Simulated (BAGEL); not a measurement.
**GeClF3 (SMILES [F][Ge]([F])([F])[Cl]): HF/def2-SVP (density fitting with qzvpp-jkfit)**

What is the vertical ionisation energy of GeClF3 at HF/def2-SVP (density fitting with qzvpp-jkfit)? 

The results are computed with BAGEL 1.2.2.

6 further runs of the same task are left out: 6 that didn't finish.

## Step 1: The system as given

The species is GeClF3 (5 atoms), meant as a singlet with charge 0. As SMILES, `[F][Ge]([F])([F])[Cl]`. The coordinates come from a PBE0-D4/def2-TZVP relaxation.

Bond lengths: F1–Ge2 1.698 Å, Ge2–F3 1.698 Å, Ge2–F4 1.698 Å, Ge2–Cl5 2.086 Å. Angles: F1–Ge2–F3 107.7°, F1–Ge2–F4 107.7°, F1–Ge2–Cl5 111.2°, F3–Ge2–F4 107.7°, F3–Ge2–Cl5 111.2°, F4–Ge2–Cl5 111.2°.

## Step 2: A single-point energy at HF/def2-SVP (density fitting with qzvpp-jkfit)

hf.json reads:

```json
{ "bagel" : [

{
  "title" : "molecule",
  "basis" : "svp",
  "df_basis" : "qzvpp-jkfit",
  "angstrom" : "true",
  "geometry" : [
    { "atom" : "F", "xyz" : [   -1.011200,   -0.526400,    1.272900 ] },
    { "atom" : "Ge", "xyz" : [    0.010100,   -0.062800,   -0.002300 ] },
    { "atom" : "F", "xyz" : [    1.569800,   -0.633400,    0.353000 ] },
    { "atom" : "F", "xyz" : [   -0.522700,   -0.858600,   -1.404800 ] },
    { "atom" : "Cl", "xyz" : [    0.004000,    2.007500,   -0.260200 ] }
  ]
},
{ "title" : "hf" },
{ "title" : "print", "file" : "orbitals.molden", "orbitals" : "true" }

]}
```

Started as:

```console
$ BAGEL_NUM_THREADS=1 BAGEL hf.json > hf.out
```

Log:

```text
* using 1 threads per process

  ===============================================================
  ===============================================================

  *** Geometry ***

  { "atom" : "F", "xyz" : [     -1.910891,     -0.994752,      2.405432 ] },
  { "atom" : "Ge", "xyz" : [      0.019086,     -0.118675,     -0.004346 ] },
  { "atom" : "F", "xyz" : [      2.966492,     -1.196953,      0.667073 ] },
  { "atom" : "F", "xyz" : [     -0.987760,     -1.622519,     -2.654687 ] },
  { "atom" : "Cl", "xyz" : [      0.007559,      3.793625,     -0.491707 ] },

  Number of auxiliary basis functions:      625

  Since a DF basis is specified, we compute 2- and 3-index integrals:
    o Being stored without compression. Storage requirement is 0.042 GB

  Number of basis functions:       92
  Number of electrons      :       76

    * METHOD: MOLECULE                             0.40

  *** RHF ***

  === Nuclear Repulsion ===
   531.6716647391

      * DIIS with orbital gradients will be used.

  === RHF iteration (svp) ===
      0      -2832.38974872          0.02132398           0.18
      1      -2832.55622007          0.01467546           0.17
      2      -2832.68255907          0.00075022           0.17
      3      -2832.68308857          0.00029966           0.17
      4      -2832.68315968          0.00005432           0.16
      5      -2832.68316374          0.00001824           0.16
      6      -2832.68316419          0.00000642           0.16
      7      -2832.68316426          0.00000098           0.16
      8      -2832.68316426          0.00000026           0.16
      9      -2832.68316426          0.00000009           0.17
     10      -2832.68316426          0.00000003           0.17
     11      -2832.68316426          0.00000001           0.17
    * SCF iteration converged.

    * Permanent dipole moment:
           (    0.001904,    -0.555486,     0.069228) a.u.

    * METHOD: HF                                   2.30

    * METHOD: PRINT                                0.02

  ===============================================================
```

It took 2.9 s on 1 thread of Arm Neoverse V1, shared host; peak memory 0.18 GiB.

## Step 3: The doublet cation at the same level

input.json reads:

```json
{ "bagel": [

{
  "title": "molecule",
  "basis": "svp",
  "df_basis": "qzvpp-jkfit",
  "angstrom": true,
  "geometry": [
    { "atom": "F", "xyz": [   -1.011200,   -0.526400,    1.272900 ] },
    { "atom": "Ge", "xyz": [    0.010100,   -0.062800,   -0.002300 ] },
    { "atom": "F", "xyz": [    1.569800,   -0.633400,    0.353000 ] },
    { "atom": "F", "xyz": [   -0.522700,   -0.858600,   -1.404800 ] },
    { "atom": "Cl", "xyz": [    0.004000,    2.007500,   -0.260200 ] }
  ]
},
{ "title": "uhf", "charge": 1, "nopen": 1 },
{ "title": "print", "file": "orbitals.molden", "orbitals": true }

]}
```

Started as:

```console
$ BAGEL_NUM_THREADS=1 BAGEL input.json > input.out
```

Log:

```text
* using 1 threads per process

  ===============================================================
  ===============================================================

  *** Geometry ***

  { "atom" : "F", "xyz" : [     -1.910891,     -0.994752,      2.405432 ] },
  { "atom" : "Ge", "xyz" : [      0.019086,     -0.118675,     -0.004346 ] },
  { "atom" : "F", "xyz" : [      2.966492,     -1.196953,      0.667073 ] },
  { "atom" : "F", "xyz" : [     -0.987760,     -1.622519,     -2.654687 ] },
  { "atom" : "Cl", "xyz" : [      0.007559,      3.793625,     -0.491707 ] },

  Number of auxiliary basis functions:      625

  Since a DF basis is specified, we compute 2- and 3-index integrals:
    o Being stored without compression. Storage requirement is 0.042 GB

  Number of basis functions:       92
  Number of electrons      :       76

    * METHOD: MOLECULE                             0.41

  *** Open-shell HF ***

  === Nuclear Repulsion ===
   531.6716647391

      * DIIS with orbital gradients will be used.

  === UHF iteration (svp) ===
      0      -2831.84196424          0.04593023           0.35
      1      -2832.04346486          0.03353500           0.33
      2      -2832.13426128          0.02315128           0.33
      3      -2832.21357245          0.00102811           0.33
      4      -2832.21389668          0.00042336           0.32
      5      -2832.21396606          0.00010698           0.32
      6      -2832.21397156          0.00003342           0.32
      7      -2832.21397256          0.00000980           0.32
      8      -2832.21397272          0.00000296           0.33
      9      -2832.21397275          0.00000142           0.33
     10      -2832.21397276          0.00000083           0.32
     11      -2832.21397278          0.00000055           0.33
     12      -2832.21397278          0.00000036           0.34
     13      -2832.21397278          0.00000019           0.34
     14      -2832.21397278          0.00000011           0.34
     15      -2832.21397278          0.00000005           0.34
     16      -2832.21397278          0.00000003           0.34
     17      -2832.21397278          0.00000002           0.34
     18      -2832.21397278          0.00000001           0.35
     19      -2832.21397278          0.00000001           0.36
     20      -2832.21397278          0.00000001           0.38
     21      -2832.21397278          0.00000001           0.36
     22      -2832.21397278          0.00000001           0.35
     23      -2832.21397278          0.00000001           0.35
     24      -2832.21397278          0.00000001           0.35
     25      -2832.21397278          0.00000001           0.36
     26      -2832.21397278          0.00000001           0.36
     27      -2832.21397278          0.00000001           0.37
     28      -2832.21397278          0.00000001           0.36
     29      -2832.21397278          0.00000001           0.35
     30      -2832.21397278          0.00000001           0.36
     31      -2832.21397278          0.00000001           0.36
     32      -2832.21397278          0.00000001           0.36
     33      -2832.21397278          0.00000001           0.35
     34      -2832.21397278          0.00000001           0.36
     35      -2832.21397278          0.00000001           0.36
     36      -2832.21397278          0.00000001           0.36
     37      -2832.21397278          0.00000001           0.35
     38      -2832.21397278          0.00000002           0.36
     39      -2832.21397278          0.00000004           0.36
     40      -2832.21397278          0.00000009           0.36
     41      -2832.21397278          0.00000006           0.36
     42      -2832.21397278          0.00000007           0.35
     43      -2832.21397278          0.00000002           0.35
     44      -2832.21397278          0.00000003           0.34
     45      -2832.21397278          0.00000007           0.33
     46      -2832.21397278          0.00000002           0.35
     47      -2832.21397278          0.00000002           0.35
     48      -2832.21397278          0.00000002           0.35
     49      -2832.21397278          0.00000002           0.35
     50      -2832.21397278          0.00000004           0.35
     51      -2832.21397278          0.00000006           0.34
     52      -2832.21397278          0.00000004           0.36
     53      -2832.21397278          0.00000002           0.36
     54      -2832.21397278          0.00000001           0.36
     55      -2832.21397279          0.00000022           0.35
     56      -2832.21397279          0.00000012           0.36
     57      -2832.21397279          0.00000053           0.36
     58      -2832.21397279          0.00000071           0.36
     59      -2832.21397278          0.00000007           0.37
     60      -2832.21397279          0.00000018           0.35
     61      -2832.21397279          0.00000015           0.36
     62      -2832.21397279          0.00000004           0.36
     63      -2832.21397279          0.00000004           0.36
     64      -2832.21397279          0.00000016           0.36
     65      -2832.21397279          0.00000008           0.37
     66      -2832.21397279          0.00000004           0.38
     67      -2832.21397279          0.00000006           0.37
     68      -2832.21397279          0.00000197           0.37
     69      -2832.21397279          0.00000013           0.37
     70      -2832.21397280          0.00000037           0.36
     71      -2832.21397279          0.00000004           0.36
     72      -2832.21397280          0.00000057           0.36
     73      -2832.21397266          0.00000703           0.36
     74      -2832.21397270          0.00000598           0.36
     75      -2832.21397280          0.00000162           0.35
     76      -2832.21397280          0.00000013           0.34
     77      -2832.21397280          0.00000016           0.35
     78      -2832.21397280          0.00000001           0.36
     79      -2832.21397281          0.00000050           0.35
     80      -2832.21397281          0.00000036           0.35
     81      -2832.21397281          0.00000005           0.35
     82      -2832.21397277          0.00000405           0.35
     83      -2832.21397277          0.00000392           0.35
     84      -2832.21397281          0.00000139           0.35
     85      -2832.21397274          0.00000525           0.35
     86      -2832.21397282          0.00000025           0.35
     87      -2832.21397282          0.00000023           0.35
     88      -2832.21397282          0.00000003           0.35
     89      -2832.21397282          0.00000002           0.35
     90      -2832.21397282          0.00000001           0.35
     91      -2832.21397282          0.00000001           0.35
    * SCF iteration converged.

    * S^2 (UHF) is 0.7570

    * Permanent dipole moment:
           (    0.017386,    -2.910485,     0.353395) a.u.

    * METHOD: UHF                                 32.63

    * METHOD: PRINT                                0.02

  ===============================================================
```

It took 33 s on 1 thread of Arm Neoverse V1, shared host; peak memory 0.18 GiB.

## Step 4: Outcome

Level: HF/def2-SVP (density fitting with qzvpp-jkfit).

```
                                          quantity           value
                      singlet GeClF3: total energy  -2832.68316 Eh
                     singlet GeClF3: dipole moment          1.42 D
                       singlet GeClF3: HOMO energy       -14.27 eV
                       singlet GeClF3: LUMO energy         2.59 eV
                     singlet GeClF3: HOMO–LUMO gap        16.86 eV
                      doublet cation: total energy  -2832.21397 Eh
                              doublet cation: ⟨S²⟩           0.757
vertical ionisation energy (to the doublet cation)       12.767 eV
```

What this shows: Removing an electron at fixed nuclei costs 12.77 eV (1232 kJ/mol). −ε(HOMO) before ionisation, 14.27 eV, is 1.50 eV above this ionisation energy.
